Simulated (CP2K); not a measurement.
# C2H8AlClN− (SMILES C[N](C)[AlH2-][Cl]): AM1

What is the vertical electron affinity of C2H8AlClN− at AM1? 

The results are computed with CP2K 2026.2.

1 further run of the same task is left out (set aside as unsound or not needed).

### Step 1. The structure to begin with

C2H8AlClN−: 13 atoms, total charge -1, spin state singlet. As SMILES, `C[N](C)[AlH2-][Cl]`. The shape comes from GFN2-xTB, which is rough for such elements, and wasn't checked as a minimum. This is one conformer, not always the lowest.

Bond lengths: C1–N2 1.432 Å, N2–C3 1.432 Å, N2–Al4 1.858 Å, Al4–Cl5 2.104 Å, C1–H6 1.106 Å, C1–H7 1.091 Å, C1–H8 1.106 Å, C3–H9 1.106 Å, C3–H10 1.106 Å, C3–H11 1.091 Å, Al4–H12 1.595 Å, Al4–H13 1.595 Å. Some angles: C1–N2–C3 112.5°, C1–N2–Al4 123.7°, C3–N2–Al4 123.7°, N2–Al4–Cl5 112.1°, N2–C1–H6 112.4°, N2–C1–H7 108.2°, N2–C1–H8 112.1°, N2–C3–H9 112.4°, N2–C3–H10 112.2°, N2–C3–H11 108.2°.

### Step 2. Energy and forces at AM1

gas.inp

```
&FORCE_EVAL
    METHOD QS
    &DFT
        CHARGE -1
        MULTIPLICITY 1
        ! Quickstep
        &QS
            METHOD AM1
            EPS_DEFAULT 1.0E-10
            &SE
                &COULOMB
                    CUTOFF [angstrom] 50
                    RC_RANGE [angstrom] 0
                &END COULOMB
                &EXCHANGE
                    CUTOFF [angstrom] 50
                    RC_RANGE [angstrom] 0
                &END EXCHANGE
            &END SE
        &END QS
        &POISSON
            PERIODIC NONE
            POISSON_SOLVER ANALYTIC
        &END POISSON
        &SCF
            SCF_GUESS ATOMIC
            EPS_SCF 1.0E-06
            MAX_SCF 40
            &OT ON
                MINIMIZER DIIS
                PRECONDITIONER FULL_ALL
            &END OT
            &OUTER_SCF
                EPS_SCF 1.0E-06
                MAX_SCF 8
            &END OUTER_SCF
        &END SCF
        ! extra output
        &PRINT
            &MOMENTS
                PERIODIC F
                REFERENCE COM
                MAX_MOMENT 1
            &END MOMENTS
            &MO_CUBES
                NLUMO 3
                NHOMO -1
                WRITE_CUBE F
            &END MO_CUBES
            &HIRSHFELD OFF
            &END HIRSHFELD
        &END PRINT
    &END DFT
    ! atoms, cell and kinds
    &SUBSYS
        &CELL
            ABC [angstrom] 11.7 12.6 12.4
            PERIODIC NONE
        &END CELL
        &COORD
            C     -1.120540     0.596770     0.802200
            N     -0.005030     0.113130     0.046490
            C      1.053830     1.072470    -0.041180
            Al     0.108980    -1.612380    -0.632210
            Cl    -0.671320    -1.750840    -2.580950
            H     -1.580880     1.494400     0.347980
            H     -1.871060    -0.193770     0.846290
            H     -0.837520     0.866210     1.837130
            H      0.742610     1.997870    -0.560520
            H      1.429660     1.371430     0.955380
            H      1.876220     0.621900    -0.598780
            H      1.651080    -2.011050    -0.712160
            H     -0.776040    -2.566140     0.290340
        &END COORD
        &TOPOLOGY
            &CENTER_COORDINATES
            &END CENTER_COORDINATES
        &END TOPOLOGY
    &END SUBSYS
    ! extra output
    &PRINT
        &FORCES ON
        &END FORCES
    &END PRINT
&END FORCE_EVAL

&GLOBAL
    PROJECT gas
    RUN_TYPE ENERGY_FORCE
    PRINT_LEVEL MEDIUM
&END GLOBAL
```

Run with:

```
$ OMP_NUM_THREADS=1 cp2k.psmp -i gas.inp > gas.out 2>&1
```

The program printed:

```text
CP2K| version string:                                       CP2K version 2026.2
[...]
 GLOBAL| Method name                                                        CP2K
[...]
 GLOBAL| Run type                                                   ENERGY_FORCE
[...]
                             - Atoms:                                         13
[...]
                             - Spherical basis functions:                     28
[...]
 Number of electrons:                                                         32
[...]
     1 OT DIIS     0.15E+00    0.0     0.29983600       -31.0339263168 -3.10E+01
[...]
     7 OT DIIS     0.15E+00    0.0     0.00000053       -36.7619689771 -1.64E-10
  *** SCF run converged in     7 steps ***
  Core-core repulsion energy [eV]:                           2158.69978042930825
  Core Hamiltonian energy [eV]:                             -1594.88529728850881
  Two-electron integral energy [eV]:                        -3128.31706459963061
  Electronic energy [eV]:                                   -3159.04382958832412
  Total energy [eV]:                                        -1000.34404915901553
  Atomic reference energy [eV]:                               996.33010745925208
  Heat of formation [kcal/mol]:                               -92.56370189565432
[...]
 SE_DIPOLE| Moment [Debye]          0.42319475      -2.91143555      -0.57677337
 SE_DIPOLE| Derivative [a.u.]       0.00000000       0.00000000       0.00000000
 *** WARNING in qs_scf_post_se.F:140 :: Printing of MO cube files not ***
 *** implemented for Semi-Empirical method.                           ***
 ENERGY| Total FORCE_EVAL ( QS ) energy [hartree]            -36.761968977141855
 FORCES| Atomic forces [hartree/bohr]
 FORCES|   Atom     x               y               z               |f|
 FORCES|      1  2.43286907E-02 -1.79501050E-02 -2.01065526E-02   3.63092952E-02
 FORCES|      2  1.66977301E-03 -2.55847474E-02 -9.83167457E-03   2.74595934E-02
 FORCES|      3 -2.27260330E-02 -2.84043129E-02 -1.88406661E-03   3.64256404E-02
 FORCES|      4  1.69173643E-02  3.10193065E-02  5.82570237E-02   6.81342454E-02
 FORCES|      5 -6.94777343E-03  1.65233127E-03 -1.60140772E-02   1.75343212E-02
 FORCES|      6 -4.91870742E-03  1.27314931E-02 -6.69828890E-03   1.52036730E-02
 FORCES|      7 -1.64695051E-02 -1.50863341E-02  1.58104484E-03   2.23906627E-02
 FORCES|      8  4.96928866E-03  4.73394452E-03  1.44035575E-02   1.59551411E-02
 FORCES|      9 -5.76209544E-03  1.28474547E-02 -6.66599057E-03   1.55786478E-02
 FORCES|     10  4.21572771E-03  4.57469356E-03  1.46433795E-02   1.59100203E-02
 FORCES|     11  1.76851021E-02 -7.69635080E-03 -1.13874295E-02   2.23979956E-02
 FORCES|     12 -3.12911504E-02  7.93106652E-03  2.05692417E-03   3.23460793E-02
 FORCES|     13  1.83293183E-02  1.92315600E-02 -1.83538497E-02   3.22905654E-02
[...]
```

Run time: 0.48 s. Hardware: 1 thread of Arm Neoverse V2, shared host.

### Step 3. Doublet [C2H8AlClN]2−, same level

job.inp

```
&GLOBAL
 PROJECT job
 RUN_TYPE ENERGY_FORCE
 PRINT_LEVEL MEDIUM
&END
&FORCE_EVAL
 METHOD Quickstep
 &DFT
  CHARGE -2
  MULTIPLICITY 2
  LSD T
  &QS
   METHOD AM1
   EPS_DEFAULT 1.0E-10
   &SE
    &COULOMB
     CUTOFF [angstrom] 50
     RC_RANGE [angstrom] 0
    &END
    &EXCHANGE
     CUTOFF [angstrom] 50
     RC_RANGE [angstrom] 0
    &END
   &END
  &END
  &POISSON
   PERIODIC NONE
   POISSON_SOLVER ANALYTIC
  &END
  &SCF
   SCF_GUESS ATOMIC
   EPS_SCF 1.0E-06
   MAX_SCF 80
   &DIAGONALIZATION
    ALGORITHM STANDARD
   &END
   &MIXING
    METHOD DIRECT_P_MIXING
    ALPHA 0.4
   &END
  &END
  &PRINT
   &MOMENTS
    PERIODIC F
    REFERENCE COM
    MAX_MOMENT 1
   &END
   &MO ON
    ENERGIES T
    OCCUPATION_NUMBERS T
    NDIGITS 6
    &EACH
     QS_SCF 0
    &END
    ADD_LAST NUMERIC
   &END
   &HIRSHFELD OFF
   &END
  &END
 &END
 &SUBSYS
  &CELL
   ABC 11.7 12.6 12.4
   PERIODIC NONE
  &END
  &COORD
   C     -1.120540     0.596770     0.802200
   N     -0.005030     0.113130     0.046490
   C      1.053830     1.072470    -0.041180
   Al     0.108980    -1.612380    -0.632210
   Cl    -0.671320    -1.750840    -2.580950
   H     -1.580880     1.494400     0.347980
   H     -1.871060    -0.193770     0.846290
   H     -0.837520     0.866210     1.837130
   H      0.742610     1.997870    -0.560520
   H      1.429660     1.371430     0.955380
   H      1.876220     0.621900    -0.598780
   H      1.651080    -2.011050    -0.712160
   H     -0.776040    -2.566140     0.290340
  &END
  &TOPOLOGY
   &CENTER_COORDINATES
   &END
  &END
 &END
 &PRINT
  &FORCES ON
  &END
 &END
&END
```

Run with:

```
$ OMP_NUM_THREADS=1 cp2k.psmp job.inp > job.out
```

The program printed:

```text
CP2K| version string:                                       CP2K version 2026.2
[...]
 GLOBAL| Method name                                                        CP2K
[...]
 GLOBAL| Run type                                                   ENERGY_FORCE
[...]
                             - Atoms:                                         13
[...]
                             - Spherical basis functions:                     28
[...]
 Number of electrons:                                                         17
[...]
     1 P_Mix/Diag. 0.40E+00    0.0     0.46977518       -29.5158317511 -2.95E+01
[...]
    37 DIIS/Diag.  0.29E-06    0.0     0.00000076       -36.5476339684  1.25E-12
  *** SCF run converged in    37 steps ***
  Core-core repulsion energy [eV]:                           2158.69978042930825
  Core Hamiltonian energy [eV]:                             -1613.86272032349711
  Two-electron integral energy [eV]:                        -3078.69751413772974
  Electronic energy [eV]:                                   -3153.21147739236221
  Total energy [eV]:                                         -994.51169696305362
  Atomic reference energy [eV]:                               996.33010745925208
  Heat of formation [kcal/mol]:                                41.93354554799762
[...]
 SE_DIPOLE| Moment [Debye]          0.41347281      -5.20922190      -1.90406773
 SE_DIPOLE| Derivative [a.u.]       0.00000000       0.00000000       0.00000000
 ENERGY| Total FORCE_EVAL ( QS ) energy [hartree]            -36.547633968402366
 FORCES| Atomic forces [hartree/bohr]
 FORCES|   Atom     x               y               z               |f|
 FORCES|      1  3.44118258E-02 -2.40059887E-02 -2.79938609E-02   5.04392456E-02
 FORCES|      2  2.88460689E-03 -3.07561779E-03  5.48419017E-03   6.91785541E-03
 FORCES|      3 -3.23023256E-02 -3.87169102E-02 -1.91959942E-03   5.04591344E-02
 FORCES|      4  1.62016815E-02  2.05766644E-02  5.05427358E-02   5.69250538E-02
 FORCES|      5 -1.69113801E-02 -4.22869537E-03 -4.30072556E-02   4.64058259E-02
 FORCES|      6 -6.67428771E-03  1.59564168E-02 -5.18278406E-03   1.80558745E-02
 FORCES|      7 -1.54745137E-02 -1.48289610E-02  1.04781150E-03   2.14582517E-02
 FORCES|      8  3.34381004E-03  8.11172646E-03  1.94851385E-02   2.13694126E-02
 FORCES|      9 -4.77000181E-03  1.66654278E-02 -6.24008730E-03   1.84235743E-02
 FORCES|     10  7.38610460E-03  9.04836024E-03  1.78526569E-02   2.13341211E-02
 FORCES|     11  1.66099180E-02 -7.86201769E-03 -1.11135904E-02   2.14758606E-02
 FORCES|     12 -2.45548567E-02  6.12593469E-03  9.63901571E-03   2.70809654E-02
 FORCES|     13  1.98494186E-02  1.62336604E-02 -8.59437097E-03   2.70443037E-02
[...]
```

It took 0.26 s on 1 thread of Arm Neoverse V2, shared host.

### Step 4. Results

At AM1:

| quantity | value |
| --- | --- |
| singlet C2H8AlClN−: total energy | -36.76197 Eh |
| singlet C2H8AlClN−: heat of formation at this unrelaxed shape | -92.6 kcal/mol |
| singlet C2H8AlClN−: largest force on an atom | 3.504 eV/Å |
| doublet [C2H8AlClN]2−: total energy | -36.54763 Eh |
| doublet [C2H8AlClN]2−: HOMO energy (highest over α and β) | 5.55 eV |
| doublet [C2H8AlClN]2−: heat of formation at this unrelaxed shape | 41.9 kcal/mol |
| doublet [C2H8AlClN]2−: largest force on an atom | 2.927 eV/Å |
| vertical electron affinity (to the doublet dianion) | -5.832 eV |

What this shows: The dianion lies 5.83 eV (563 kJ/mol) above the anion: the electron isn't bound at this level. The largest force (singlet C2H8AlClN−) is 3.50 eV/Å: the shape isn't a stationary point for this species at this level. The HOMO (doublet [C2H8AlClN]2−) lies at positive energy, 5.55 eV: the electron is unbound at this level or held by a compact basis; values depend on the basis.
